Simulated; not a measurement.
**AlIr6: what a guessed cell relaxes into**

Where does this trial cell of AlIr6 go when cell and atoms are let free?

Computed with an electronic-structure code (DFT PBE, scalar-relativistic, plane waves, PAW, unless a step's input says otherwise).

1 further run of the same task is left out (it didn't finish).

## 1. The system as given

Symmetry: Pm-3m, No. 221, cubic system. Conventional cell: a = 4.563 Å, b = 4.563 Å, c = 4.563 Å, α = 90.00°, β = 90.00°, γ = 90.00°. Around Al (site symmetry m-3m) lie 24 Ir at 3.36 Å. Ir (site symmetry 4mm) has 5 Ir at 1.89 Å as nearest neighbours.

Coordinates:

```xyz
7
Lattice="4.5634 0.0000 0.0000 0.0000 4.5634 0.0000 0.0000 0.0000 4.5634" Properties=species:S:1:pos:R:3 pbc="T T T"
Al    0.0000    0.0000    0.0000
Ir    0.9446    2.2817    2.2817
Ir    2.2817    0.9446    2.2817
Ir    3.6188    2.2817    2.2817
Ir    2.2817    3.6188    2.2817
Ir    2.2817    2.2817    0.9446
Ir    2.2817    2.2817    3.6188
```

Recipe of the guess: species swapped into a database cell of GdB6 (Pm-3m, No. 221), with Al on the Gd sites and Ir on the B sites. Lengths come from tabulated atomic sizes and are only a guess.

## 2. The guess as it stands, on a coarse mesh

Contents of input.yaml:

```yaml
crystal:
  lattice:
    - [4.56337271, 0.0, 0.0]
    - [0.0, 4.56337271, 0.0]
    - [0.0, 0.0, 4.56337271]
  atoms:
    - { symbol: Al, position: [0.0, 0.0, 0.0] }
    - { symbol: Ir, position: [0.207, 0.5, 0.5] }
    - { symbol: Ir, position: [0.5, 0.207, 0.5] }
    - { symbol: Ir, position: [0.793, 0.5, 0.5] }
    - { symbol: Ir, position: [0.5, 0.793, 0.5] }
    - { symbol: Ir, position: [0.5, 0.5, 0.207] }
    - { symbol: Ir, position: [0.5, 0.5, 0.793] }
basis:
  ecutwfc: 420
kpoints:
  mp_grid: { grid: [4, 4, 4] }
hamiltonian:
  xc: pbe
scf:
  occupations: { method: gaussian, width: 0.1 }
  lower_state_search: "off"
output:
  forces: true
  stress: true
  eigenvalues: true
```

Started as:

```sh
> dft run input.yaml --threads 1 --pin off --max-ram 2048MiB --backend cpu --events-out ev --progress --plain --runs-dir out
```

The log of the run, shortened:

```text
[...]
SCF converged after 8 iterations
Free energy (F): -72037.520199 eV
[...]
E sigma→0 (E₀):  -72037.510973 eV
Entropy (-TS):   -0.018451 eV (-2.636 meV/atom)
Fermi energy:    25.857525 eV
[...]
--- Forces (eV/Å), atoms counted from 1 ---
  atom   1  Al    -0.00000000     0.00000000    -0.00000000
  atom   2  Ir   -63.62116463     0.00000000    -0.00000000
  atom   3  Ir    -0.00000000   -63.62116463     0.00000000
  atom   4  Ir    63.62116463    -0.00000000     0.00000000
  atom   5  Ir     0.00000000    63.62116463     0.00000000
  atom   6  Ir     0.00000000     0.00000000   -63.62116463
  atom   7  Ir     0.00000000     0.00000000    63.62116463
[...]
--- Stress (GPa, compression-positive) ---
      556.865557       0.000000       0.000000
        0.000000     556.865557       0.000000
        0.000000      -0.000000     556.865557
  P = ⅓ Tr σ = 556.8656 GPa (5568.656 kbar)
--- Band table (eV; the first three rows and the last of 10) ---
[...]
```

Run time: 3.7 s. Hardware: 1 thread of Arm Neoverse V1, shared host; peak memory 0.35 GiB.

From the probe: pressure 556.9 GPa, largest force 63.62 eV/Å, gap on this mesh none (metal). A guess like this is first relaxed loosely on the coarse mesh.

[end of part 1 of 3]
